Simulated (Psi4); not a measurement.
# wB97M-V/6-31G(d) (spherical functions) run of CH6AlNO (SMILES [CH3][Al]([NH2])[OH])

What is the energy change on altering one bond length of CH6AlNO at wB97M-V/6-31G* (spherical functions)? 

The calculation is run with Psi4 1.11.

4 further runs of the same task are left out: 4 that didn't finish.

## (1) Starting point

CH6AlNO: 10 atoms, total charge 0, spin state singlet. As SMILES, `[CH3][Al]([NH2])[OH]`. The shape is that of a PBE0-D4/def2-TZVP optimisation. This is one conformer, not always the lowest.

Bond lengths: C1–Al2 1.941 Å, Al2–N3 1.771 Å, Al2–O4 1.701 Å, C1–H5 1.094 Å, C1–H6 1.094 Å, C1–H7 1.093 Å, N3–H8 1.007 Å, N3–H9 1.006 Å, O4–H10 0.955 Å. Some angles: C1–Al2–N3 121.8°, C1–Al2–O4 118.1°, N3–Al2–O4 120.1°, Al2–C1–H5 111.0°, Al2–C1–H6 110.9°, Al2–C1–H7 112.4°, Al2–N3–H8 123.8°, Al2–N3–H9 126.3°, Al2–O4–H10 124.7°, H5–C1–H6 106.7°.

## (2) The energy at wB97M-V/6-31G(d) (spherical functions)

Input file ch6alno.xyz:

```xyz
10
CH6AlNO
C     -1.256300     1.059400    -0.079900
Al     0.360100    -0.011800    -0.153900
N      0.497500    -1.553400     0.706800
O      1.665800     0.571500    -1.074400
H     -1.627800     1.276900    -1.085300
H     -1.064700     2.023600     0.399900
H     -2.058000     0.565600     0.474700
H     -0.239800    -1.950800     1.265800
H      1.301300    -2.159000     0.719500
H      2.504900     0.126700    -1.170100
```

Input file ch6alno_ase.py:

```python
import numpy as np
from ase.calculators.psi4 import Psi4
from ase.io import read

atoms = read('ch6alno.xyz')
calc = Psi4(atoms=atoms, method='wb97m-v', basis='6-31G*', memory='2200MB', num_threads=1, charge=0, multiplicity=1, label='psi4-calc', reference='rks')
calc.psi4.set_options({'puream': True, 'e_convergence': 1e-09, 'd_convergence': 1e-08, 'scf_type': 'pk', 'dft_radial_points': 99, 'dft_spherical_points': 590})
atoms.calc = calc

print(f'energy: {atoms.get_potential_energy():.6f} eV')
```

Run with:

```console
python ch6alno_ase.py
```

psi4-calc.dat:

```text
=> Loading Basis Set <=

    Name: 6-31G*
    Role: ORBITAL
    Keyword: BASIS

         ---------------------------------------------------------
                                   SCF
                              RKS Reference
                        1 Threads,   2098 MiB Core
         ---------------------------------------------------------

  ==> Geometry <==

    Molecular point group: c1
    Full point group: C1

    Geometry (in Angstrom), charge = 0, multiplicity = 1:

       Center              X                  Y                   Z               Mass
    ------------   -----------------  -----------------  -----------------  -----------------
         C           -1.616945274190     1.063862146547     0.077239086434    12.000000000000
         AL          -0.000545274190    -0.007337853453     0.003239086434    26.981538530000
         N            0.136854725810    -1.548937853453     0.863939086434    14.003074004430
         O            1.305154725810     0.575962146547    -0.917260913566    15.994914619570
         H           -1.988445274190     1.281362146547    -0.928160913566     1.007825032230
         H           -1.425345274190     2.028062146547     0.557039086434     1.007825032230
         H           -2.418645274190     0.570062146547     0.631839086434     1.007825032230
         H           -0.600445274190    -1.946337853453     1.422939086434     1.007825032230
         H            0.940654725810    -2.154537853453     0.876639086434     1.007825032230
         H            2.144254725810     0.131162146547    -1.012960913566     1.007825032230

  Running in c1 symmetry.

  Rotational constants: A =      0.20665  B =      0.18084  C =      0.09819 [cm^-1]
  Rotational constants: A =   6195.34407  B =   5421.47523  C =   2943.59883 [MHz]
  Nuclear repulsion =  157.806078875420610

  Charge       = 0
  Multiplicity = 1
  Electrons    = 40
  Nalpha       = 20
  Nbeta        = 20

  ==> Algorithm <==

  SCF Algorithm Type is PK.
  DIIS enabled.
  MOM disabled.
  Fractional occupation disabled.
  Guess Type is SAD.
  Energy threshold   = 1.00e-09
  Density threshold  = 1.00e-08
  Integral threshold = 1.00e-12

  ==> Primary Basis <==

  Basis Set: 6-31G*
    Blend: 6-31G*
    Number of shells: 38
    Number of basis functions: 72
    Number of Cartesian functions: 76
    Spherical Harmonics?: true
    Max angular momentum: 2

  ==> DFT Potential <==

   => LibXC <=

    Version 7.1.2

   => Composite Functional: WB97M-V <=

    wB97M-V Hyb-GGA Exchange-Correlation Functional

    Deriv               =              1
    GGA                 =           TRUE
    Meta                =           TRUE

    Exchange Hybrid     =           TRUE
    MP2 Hybrid          =          FALSE

   => Exchange-Correlation Functionals <=

    1.0000   wB97M-V exchange-correlation functional

   => Exact (HF) Exchange <=

    0.8500            HF,LR [omega = 0.3000]
    0.1500               HF

   => LibXC Density Thresholds  <==

    XC_HYB_MGGA_XC_WB97M_V:  1.00E-13

   => VV10 Non-Local Parameters <=

    VV10 B              =     6.0000E+00
    VV10 C              =     1.0000E-02

   => Molecular Quadrature <=

    Radial Scheme          =       TREUTLER
    Pruning Scheme         =           NONE
    Nuclear Scheme         =       TREUTLER

    Blocking Scheme        =         OCTREE
    BS radius alpha        =              1
    Pruning alpha          =              1
    Radial Points          =             99
    Spherical Points       =            590
    Total Points           =         555423
    Total Blocks           =           3906
    Max Points             =            256
    Max Functions          =             71
    Weights Tolerance      =       1.00E-15

  ==> Integral Setup <==

  Using in-core PK algorithm.
   Calculation information:
      Number of atoms:                  10
      Number of AO shells:              38
      Number of primitives:             96
      Number of atomic orbitals:        76
      Number of basis functions:        72

      Integral cutoff                 1.00e-12
      Number of threads:                 1

  Performing in-core PK
  Using 10363518 doubles for integral storage.
  We computed 250050 shell quartets total.
  Whereas there are 274911 unique shell quartets.

  Computing range-separated integrals for PK
  We computed 250050 wK shell quartets total.
  Whereas there are 274911 wK unique shell quartets.

  ==> DiskJK: Disk-Based J/K Matrices <==

    J tasked:                  Yes
    K tasked:                  Yes
    wK tasked:                 Yes
    Omega:               3.000E-01
    Memory [MiB]:              205
    Schwarz Cutoff:          1E-12

  Cached 50.0% of DFT collocation blocks in 1.100 [GiB].

  Minimum eigenvalue in the overlap matrix is 1.7589799975E-02.
  Reciprocal condition number of the overlap matrix is 3.6780060696E-03.
    Using symmetric orthogonalization.

  ==> Pre-Iterations <==

  SCF Guess: Superposition of Atomic Densities via on-the-fly atomic UHF (no occupation information).

   -------------------------
    Irrep   Nso     Nmo
   -------------------------
     A         72      72
   -------------------------
    Total      72      72
   -------------------------

  ==> Iterations <==

                        Total Energy        Delta E     RMS |[F,P]|

   @RKS iter SAD:  -412.92727978797797   -4.12927e+02   0.00000e+00
   @RKS iter   1:  -413.68997378849929   -7.62694e-01   1.34036e-02 DIIS/ADIIS
   @RKS iter   2:  -413.75526704886403   -6.52933e-02   1.27572e-02 DIIS/ADIIS
   @RKS iter   3:  -414.09772724574930   -3.42460e-01   1.13511e-03 DIIS/ADIIS
   @RKS iter   4:  -414.10045389646052   -2.72665e-03   3.87988e-04 DIIS/ADIIS
   @RKS iter   5:  -414.10084193901645   -3.88043e-04   1.04429e-04 DIIS/ADIIS
   @RKS iter   6:  -414.10086882538451   -2.68864e-05   3.77304e-05 DIIS
   @RKS iter   7:  -414.10087304723265   -4.22185e-06   8.94349e-06 DIIS
   @RKS iter   8:  -414.10087339720610   -3.49973e-07   1.39284e-06 DIIS
   @RKS iter   9:  -414.10087341930557   -2.20995e-08   2.75397e-07 DIIS
   @RKS iter  10:  -414.10087342013600   -8.30426e-10   5.77508e-08 DIIS
   @RKS iter  11:  -414.10087342017033   -3.43334e-11   1.14250e-08 DIIS
   @RKS iter  12:  -414.10087342017152   -1.19371e-12   1.99112e-09 DIIS
  Energy and wave function converged.

  ==> Post-Iterations <==

   Electrons on quadrature grid:
      Ntotal   =   39.9999997438 ; deviation = -2.562e-07

    Orbital Energies [Eh]
    ---------------------

    Doubly Occupied:

       1A    -56.267587     2A    -19.310546     3A    -14.471213
       4A    -10.307836     5A     -4.255194     6A     -2.771579
       7A     -2.767101     8A     -2.765134     9A     -1.076866
      10A     -0.933379    11A     -0.781891    12A     -0.589609
      13A     -0.568728    14A     -0.512116    15A     -0.480033
      16A     -0.477092    17A     -0.414883    18A     -0.405420
      19A     -0.381984    20A     -0.341742

    Virtual:

      21A      0.081123    22A      0.096752    23A      0.128745
      24A      0.146296    25A      0.225588    26A      0.230004
      27A      0.241899    28A      0.258044    29A      0.270922
      30A      0.297148    31A      0.317653    32A      0.347300
      33A      0.444412    34A      0.466932    35A      0.584912
      36A      0.625498    37A      0.656381    38A      0.764441
      39A      0.795209    40A      0.821453    41A      0.829853
      42A      0.889866    43A      0.904102    44A      0.975436
      45A      0.992458    46A      1.002290    47A      1.025849
      48A      1.055043    49A      1.096072    50A      1.114387
      51A      1.115781    52A      1.132706    53A      1.234347
      54A      1.306591    55A      1.337016    56A      1.412262
      57A      1.623778    58A      1.795592    59A      1.839828
      60A      1.873872    61A      1.881592    62A      1.999180
      63A      2.017252    64A      2.075726    65A      2.226221
      66A      2.290367    67A      2.340443    68A      2.354809
      69A      2.428049    70A      2.510726    71A      2.628708
      72A      2.670728

    Final Occupation by Irrep:
              A
    DOCC [    20 ]
    NA   [    20 ]
    NB   [    20 ]

  @RKS Final Energy:  -414.10087342017152

   => Energetics <=

    Nuclear Repulsion Energy =            157.8060788754206101
    One-Electron Energy =                -884.9636599067546285
    Two-Electron Energy =                 343.4946047507884828
    DFT Exchange-Correlation Energy =     -30.6011638712646885
    Empirical Dispersion Energy =           0.0000000000000000
    VV10 Nonlocal Energy =                  0.1632667316387872
    Total Energy =                       -414.1008734201715242

Computation Completed

Properties will be evaluated at   0.000000,   0.000000,   0.000000 [a0]

Properties computed using the SCF density matrix

 Multipole Moments:

 ------------------------------------------------------------------------------------
     Multipole            Electronic (a.u.)      Nuclear  (a.u.)        Total (a.u.)
 ------------------------------------------------------------------------------------

 L = 1.  Multiply by 2.5417464519 to convert [e a0] to [Debye]
 Dipole X            :          3.3179874           -3.1322418            0.1857456
 Dipole Y            :         -0.6372607           -0.0705135           -0.7077742
 Dipole Z            :         -1.0940946            1.4406581            0.3465636
 Magnitude           :                                                    0.8096617

 ------------------------------------------------------------------------------------

	total time  =        143 seconds =       2.38 minutes
```

Standard output:

```text
energy: -11268.258720 eV
```

Run time: 2.4 min. Hardware: 1 thread of Intel Xeon 6975P-C (Granite Rapids), shared host; peak memory 1.5 GiB.

(Part 1 of 2 ends here.)
